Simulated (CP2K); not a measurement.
**C3H8BN (SMILES C=NB(C)C): PM6**

What is the energy change on altering one bond length of C3H8BN at PM6? 

Program for the calculation: CP2K 2026.2.

1 further run of the same task is left out (set aside as unsound or not needed).

**1. The system as given**

The species is C3H8BN (13 atoms), meant as a singlet with charge 0. As SMILES, `C=NB(C)C`. The shape is that of a GFN2-xTB optimisation.

Bond lengths: C1–N2 1.239 Å, N2–B3 1.341 Å, B3–C4 1.596 Å, B3–C5 1.596 Å, C1–H6 1.089 Å, C1–H7 1.089 Å, C4–H8 1.087 Å, C4–H9 1.087 Å, C4–H10 1.088 Å, C5–H11 1.087 Å, C5–H12 1.087 Å, C5–H13 1.088 Å. Some angles: C1–N2–B3 178.2°, N2–B3–C4 119.7°, N2–B3–C5 119.8°, C4–B3–C5 120.5°, N2–C1–H6 121.7°, N2–C1–H7 121.8°, B3–C4–H8 111.1°, B3–C4–H9 112.9°, B3–C4–H10 110.0°, B3–C5–H11 113.0°.

**2. Energy and forces at PM6**

mol.inp

```
&GLOBAL
  PROJECT_NAME mol
  RUN_TYPE ENERGY_FORCE
  PRINT_LEVEL MEDIUM
&END GLOBAL

&FORCE_EVAL
  METHOD QS
  &DFT
    # Quickstep
    &QS
      METHOD PM6
      EPS_DEFAULT 1.0E-10
      &SE
        &COULOMB
          CUTOFF [angstrom] 50
          RC_RANGE [angstrom] 0
        &END COULOMB
        &EXCHANGE
          CUTOFF [angstrom] 50
          RC_RANGE [angstrom] 0
        &END EXCHANGE
      &END SE
    &END QS
    &POISSON
      PERIODIC NONE
      POISSON_SOLVER ANALYTIC
    &END POISSON
    &SCF
      SCF_GUESS ATOMIC
      EPS_SCF 1.0E-06
      MAX_SCF 150
      ADDED_MOS 8
      &DIAGONALIZATION
        ALGORITHM STANDARD
      &END DIAGONALIZATION
      &MIXING
        METHOD DIRECT_P_MIXING
        ALPHA 0.4
      &END MIXING
    &END SCF
    &PRINT
      &MOMENTS
        PERIODIC F
        REFERENCE COM
        MAX_MOMENT 1
      &END MOMENTS
      &MO ON
        ENERGIES T
        OCCUPATION_NUMBERS T
        NDIGITS 6
        &EACH
          QS_SCF 0
        &END EACH
        ADD_LAST NUMERIC
      &END MO
      &HIRSHFELD OFF
      &END HIRSHFELD
    &END PRINT
  &END DFT
  &SUBSYS
    # vacuum box
    &CELL
      ABC 19.9 20.8 19.7
      PERIODIC NONE
    &END CELL
    &COORD
      UNIT bohr
      C      1.8383256     3.8390920    -1.4290487
      N      0.9051032     1.8366815    -0.6562074
      B     -0.1566016    -0.3285667     0.1208102
      C     -2.5150176    -0.2486313     1.9998405
      C      0.9725853    -2.9670401    -0.8075367
      H      3.3592339     4.7851078    -0.4152484
      H      1.1842725     4.7461039    -3.1572410
      H     -3.9782892    -1.5631437     1.4071279
      H     -3.3582890     1.6184937     2.1469367
      H     -1.9296749    -0.8142452     3.8884894
      H      2.7201096    -2.7628741    -1.8668226
      H      1.3391166    -4.2096673     0.7873166
      H     -0.3808743    -3.9312917    -2.0183787
    &END COORD
    &TOPOLOGY
      &CENTER_COORDINATES
      &END CENTER_COORDINATES
    &END TOPOLOGY
  &END SUBSYS
  # extra output
  &PRINT
    &FORCES ON
    &END FORCES
  &END PRINT
&END FORCE_EVAL
```

Command:

```
$ OMP_NUM_THREADS=1 cp2k.psmp mol.inp > mol.out
```

The log of the run:

```text
CP2K| version string:                                       CP2K version 2026.2
 CP2K| Input file name                                                   mol.inp

 GLOBAL| Basis set file name                                           BASIS_SET
 GLOBAL| Potential file name                                           POTENTIAL
 GLOBAL| Coordinate file name                                      __STD_INPUT__
 GLOBAL| Method name                                                        CP2K
 GLOBAL| Project name                                                        mol
 GLOBAL| Run type                                                   ENERGY_FORCE
 GLOBAL| FFT library                                                       FFTW3
 GLOBAL| Diagonalization library                                       ScaLAPACK
 GLOBAL| Global print level                                               MEDIUM
 GLOBAL| Total number of message passing processes                             1
 GLOBAL| Number of threads for this process                                    1
 GLOBAL| CPU model name                          AMD EPYC 7R43 64-Core Processor

 CELL| Volume [angstrom^3]:                                          8154.224000
 CELL| Vector a [angstrom]:      19.900     0.000     0.000   |a| =    19.900000
 CELL| Vector b [angstrom]:       0.000    20.800     0.000   |b| =    20.800000
 CELL| Vector c [angstrom]:       0.000     0.000    19.700   |c| =    19.700000
 CELL| Angle (b,c), alpha [degree]:                                    90.000000
 CELL| Angle (a,c), beta  [degree]:                                    90.000000
 CELL| Angle (a,b), gamma [degree]:                                    90.000000
 CELL| Numerically orthorhombic:                                             YES
 CELL| Periodicity                                                          NONE

 GENERATE|  Preliminary Number of Bonds generated:                             0
 GENERATE|  Achieved consistency in connectivity generation.

                                   2008 - 2015

 SEMIEMPIRICAL|                             Coulomb Integral cutoff/taper values
 SEMIEMPIRICAL| Cutoff [a.u.]                                             94.486
 SEMIEMPIRICAL| Taper  [a.u.]                                             94.486
 SEMIEMPIRICAL| Range  [a.u.]                                              0.000

 SEMIEMPIRICAL|                            Exchange Integral cutoff/taper values
 SEMIEMPIRICAL| Cutoff [a.u.]                                             94.486
 SEMIEMPIRICAL| Taper  [a.u.]                                             94.486
 SEMIEMPIRICAL| Range  [a.u.]                                              0.000

 ATOMIC KIND INFORMATION

  1. Atomic kind: C                                     Number of atoms:       3

     Orbital Basis Set                                             Carbon_STO-6G

       Number of orbital shell sets:                                           2
       Number of orbital shells:                                               2
       Number of primitive Cartesian functions:                               12
       Number of Cartesian basis functions:                                    4
       Number of spherical basis functions:                                    4
       Norm type:                                                              2

     AE Potential information for                                         Carbon
       Gaussian exponent of the core charge distribution:               3.373250
       Electronic configuration (s p d ...):                       2   2   0   0

  2. Atomic kind: N                                     Number of atoms:       1

     Orbital Basis Set                                           Nitrogen_STO-6G

       Number of orbital shell sets:                                           2
       Number of orbital shells:                                               2
       Number of primitive Cartesian functions:                               12
       Number of Cartesian basis functions:                                    4
       Number of spherical basis functions:                                    4
       Norm type:                                                              2

     AE Potential information for                                       Nitrogen
       Gaussian exponent of the core charge distribution:               3.555556
       Electronic configuration (s p d ...):                       2   3   0   0

  3. Atomic kind: B                                     Number of atoms:       1

     Orbital Basis Set                                              Boron_STO-6G

       Number of orbital shell sets:                                           2
       Number of orbital shells:                                               2
       Number of primitive Cartesian functions:                               12
       Number of Cartesian basis functions:                                    4
       Number of spherical basis functions:                                    4
       Norm type:                                                              2

     AE Potential information for                                          Boron
       Gaussian exponent of the core charge distribution:               2.974420
       Electronic configuration (s p d ...):                       2   1   0   0

  4. Atomic kind: H                                     Number of atoms:       8

     Orbital Basis Set                                           Hydrogen_STO-6G

       Number of orbital shell sets:                                           1
       Number of orbital shells:                                               1
       Number of primitive Cartesian functions:                                6
       Number of Cartesian basis functions:                                    1
       Number of spherical basis functions:                                    1
       Norm type:                                                              2

     AE Potential information for                                       Hydrogen
       Gaussian exponent of the core charge distribution:              12.500000
       Electronic configuration (s p d ...):                       1   0   0   0

 MOLECULE KIND INFORMATION

 All atoms are their own molecule, skipping detailed information

 TOTAL NUMBERS AND MAXIMUM NUMBERS

  Total number of            - Atomic kinds:                                   4
                             - Atoms:                                         13
                             - Shell sets:                                    18
                             - Shells:                                        18
                             - Primitive Cartesian functions:                108
                             - Cartesian basis functions:                     28
                             - Spherical basis functions:                     28

  Maximum angular momentum of the orbital basis functions:                     1

 MODULE QUICKSTEP: ATOMIC COORDINATES IN ANGSTROM

   Atom Kind Element         X             Y             Z       Z(eff)     Mass
      1    1 C     6     11.086595     12.279305      8.900300   4.0000  12.0107
      2    2 N     7     10.592755     11.219675      9.309270   5.0000  14.0067
      3    3 B     5     10.030925     10.073875      9.720450   3.0000  10.8110
      4    1 C     6      8.782905     10.116175     10.714790   4.0000  12.0107
      5    1 C     6     10.628465      8.677655      9.229190   4.0000  12.0107
      6    4 H     1     11.891425     12.779915      9.436780   1.0000   1.0079
[... 5 lines of this table left out ...]
     12    4 H     1     10.822425      8.020085     10.073150   1.0000   1.0079
     13    4 H     1      9.912245      8.167395      8.588440   1.0000   1.0079

 SCF PARAMETERS         Density guess:                                    ATOMIC
                        --------------------------------------------------------
                        max_scf:                                             150
                        max_scf_history:                                       0
                        max_diis:                                              4
                        --------------------------------------------------------
                        eps_scf:                                        1.00E-06
                        eps_scf_history:                                0.00E+00
                        eps_diis:                                       1.00E-01
                        eps_eigval:                                     1.00E-05
                        --------------------------------------------------------
                        level_shift [a.u.]:                             0.000000
                        added MOs                                         8    0
                        --------------------------------------------------------
                        Mixing method:                           DIRECT_P_MIXING
                        --------------------------------------------------------
                        No outer SCF

 PW_GRID| Information for grid number                                          1
 PW_GRID| Cutoff [a.u.]                                                      1.0
 PW_GRID| spherical cutoff:                                                   NO
 PW_GRID|   Bounds   1             -9       8                Points:          18
 PW_GRID|   Bounds   2             -9       8                Points:          18
 PW_GRID|   Bounds   3             -9       8                Points:          18
 PW_GRID| Volume element (a.u.^3)   9.435         Volume (a.u.^3)     55027.4318
 PW_GRID| Grid span                                                    FULLSPACE

 POISSON| Solver                                                        ANALYTIC
 POISSON| Periodicity                                                       NONE

 Extrapolation method: initial_guess

 Number of electrons:                                                         28
 Number of occupied orbitals:                                                 14
 Number of molecular orbitals:                                                22

 Number of orbital functions:                                                 28
 Number of independent orbital functions:                                     28

 SCF WAVEFUNCTION OPTIMIZATION

  Step     Update method      Time    Convergence         Total energy    Change
  ------------------------------------------------------------------------------
     1 P_Mix/Diag. 0.40E+00    0.0     0.76943331       -17.7087124501 -1.77E+01
     2 P_Mix/Diag. 0.40E+00    0.0     0.46616095       -20.4572350712 -2.75E+00
     3 P_Mix/Diag. 0.40E+00    0.0     0.28164690       -22.5020461411 -2.04E+00
     4 P_Mix/Diag. 0.40E+00    0.0     0.17010434       -23.8742139401 -1.37E+00
     5 P_Mix/Diag. 0.40E+00    0.0     0.10278650       -24.7508838563 -8.77E-01
     6 P_Mix/Diag. 0.40E+00    0.0     0.06217557       -25.2966020362 -5.46E-01
     7 DIIS/Diag.  0.50E-02    0.0     0.04796551       -25.6313970753 -3.35E-01
     8 DIIS/Diag.  0.69E-03    0.0     0.00529053       -26.1455736029 -5.14E-01
     9 DIIS/Diag.  0.10E-02    0.0     0.01406668       -26.1455606356  1.30E-05
    10 DIIS/Diag.  0.36E-02    0.0     0.01706670       -26.1452828358  2.78E-04
    11 DIIS/Diag.  0.71E-03    0.0     0.00223513       -26.1455788127 -2.96E-04
    12 DIIS/Diag.  0.43E-04    0.0     0.00016733       -26.1455837044 -4.89E-06
    13 DIIS/Diag.  0.17E-04    0.0     0.00005547       -26.1455837373 -3.29E-08
    14 DIIS/Diag.  0.61E-05    0.0     0.00002565       -26.1455837421 -4.80E-09
    15 DIIS/Diag.  0.92E-06    0.0     0.00000449       -26.1455837427 -5.98E-10
    16 DIIS/Diag.  0.23E-06    0.0     0.00000083       -26.1455837428 -2.08E-11

  *** SCF run converged in    16 steps ***

  Core-core repulsion energy [eV]:                           1958.34394857715847
  Core Hamiltonian energy [eV]:                             -1122.96437792045435
  Two-electron integral energy [eV]:                        -3093.67417206934351
  Electronic energy [eV]:                                   -2669.80146395512656

  Total energy [eV]:                                         -711.45751537796787

  Atomic reference energy [eV]:                               711.15950896946572
  Heat of formation [kcal/mol]:                                -6.87219158195909

 MO| EIGENVALUES AND OCCUPATION NUMBERS
 MO|
 MO|  Index      Eigenvalue [a.u.]        Eigenvalue [eV]             Occupation
 MO|      1              -1.154693             -31.420794               2.000000
 MO|      2              -0.919908             -25.031959               2.000000
 MO|      3              -0.878061             -23.893266               2.000000
 MO|      4              -0.838952             -22.829034               2.000000
 MO|      5              -0.642946             -17.495439               2.000000
 MO|      6              -0.603770             -16.429409               2.000000
[... 14 lines of this table left out ...]
 MO|     21               0.201279               5.477067               0.000000
 MO|     22               0.232770               6.333982               0.000000
 MO| Sum:                                                              28.000000
 MO| E(Fermi):           -0.351769 a.u.         -9.572122 eV
 MO| Band gap:            0.380924 a.u.         10.365462 eV

 POPULATION ANALYSIS

  # Atom   Element   Kind        Atomic population                    Net charge
       1      C         1                 4.105743                     -0.105743
       4      C         1                 4.525139                     -0.525139
       5      C         1                 4.525115                     -0.525115
       2      N         2                 5.218818                     -0.218818
       3      B         3                 2.804455                      0.195545
       6      H         4                 0.856259                      0.143741
[... 5 lines of this table left out ...]
      12      H         4                 0.847484                      0.152516
      13      H         4                 0.847465                      0.152535
 # Total charge                          28.000000                     -0.000000

 SE_DIPOLE| Dipole type                                             non-periodic
 SE_DIPOLE| Moment [a.u.]          -0.21323818      -0.45990279       0.17614281
 SE_DIPOLE| Moment [Debye]         -0.54199734      -1.16895619       0.44771032
 SE_DIPOLE| Derivative [a.u.]       0.00000000       0.00000000       0.00000000

 ENERGY| Total FORCE_EVAL ( QS ) energy [hartree]            -26.145583742760437

 FORCES| Atomic forces [hartree/bohr]
 FORCES|   Atom     x               y               z               |f|
 FORCES|      1  9.90417804E-03  2.14261571E-02 -8.53596344E-03   2.51005104E-02
 FORCES|      2 -7.29144971E-03 -1.64315138E-02  7.02670791E-03   1.93011531E-02
 FORCES|      3 -1.14523606E-02 -2.36982923E-02  8.58832248E-03   2.76861862E-02
 FORCES|      4 -6.05031614E-04  1.77779512E-03  9.97607789E-04   2.12646186E-03
 FORCES|      5  1.34000201E-03 -2.02844460E-04 -1.47795125E-03   2.00526586E-03
 FORCES|      6  4.58338411E-03  6.12827295E-03 -3.00110390E-04   7.65853808E-03
[... 6 lines of this table left out ...]
 FORCES|     13 -3.20917415E-03  1.98542682E-03 -6.63271571E-04   3.83153332E-03
 FORCES| Sum     8.18789481E-16 -9.71445147E-17  8.95117314E-16
 FORCES| Total atomic force                                       1.21699970E-15

 MEMORY| Estimated peak process memory [MiB]                                 188

 -------------------------------------------------------------------------------
 ----                             MULTIGRID INFO                            ----
 -------------------------------------------------------------------------------
 total grid count     :          1806              cutoff [a.u.]            1.00

 -------------------------------------------------------------------------------
 -                                                                             -
 -                                T I M I N G                                  -
 -                                                                             -
 -------------------------------------------------------------------------------
 SUBROUTINE                       CALLS  ASD         SELF TIME        TOTAL TIME
                                MAXIMUM       AVERAGE  MAXIMUM  AVERAGE  MAXIMUM
 CP2K                                 1  1.0    0.005    0.005    0.050    0.050
 qs_forces                            1  2.0    0.000    0.000    0.037    0.037
 qs_energies                          1  3.0    0.000    0.000    0.035    0.035
 scf_env_do_scf                       1  4.0    0.000    0.000    0.032    0.032
 scf_env_do_scf_inner_loop           16  5.0    0.001    0.001    0.032    0.032
 qs_scf_new_mos                      16  6.0    0.000    0.000    0.023    0.023
 calculate_dm_sparse                 16  7.0    0.000    0.000    0.013    0.013
 cp_dbcsr_plus_fm_fm_t               16  8.0    0.000    0.000    0.013    0.013
 dbcsr_multiply_generic              16  9.0    0.001    0.001    0.010    0.010
 rebuild_ks_matrix                   17  6.8    0.000    0.000    0.008    0.008
 build_se_fock_matrix                17  7.8    0.000    0.000    0.008    0.008
 qs_ks_update_qs_env                 16  6.0    0.000    0.000    0.007    0.007
 qs_init_subsys                       1  2.0    0.001    0.001    0.006    0.006
 build_fock_matrix_coulomb           17  8.8    0.002    0.002    0.006    0.006
 make_m2s                            32 10.0    0.000    0.000    0.005    0.005
 -------------------------------------------------------------------------------

 -------------------------------------------------------------------------------
```

It took 1.1 s on 1 thread of AMD EPYC 7R43 (Zen 3), shared host; peak memory 0.18 GiB.

(Part 1 of 2 ends here.)
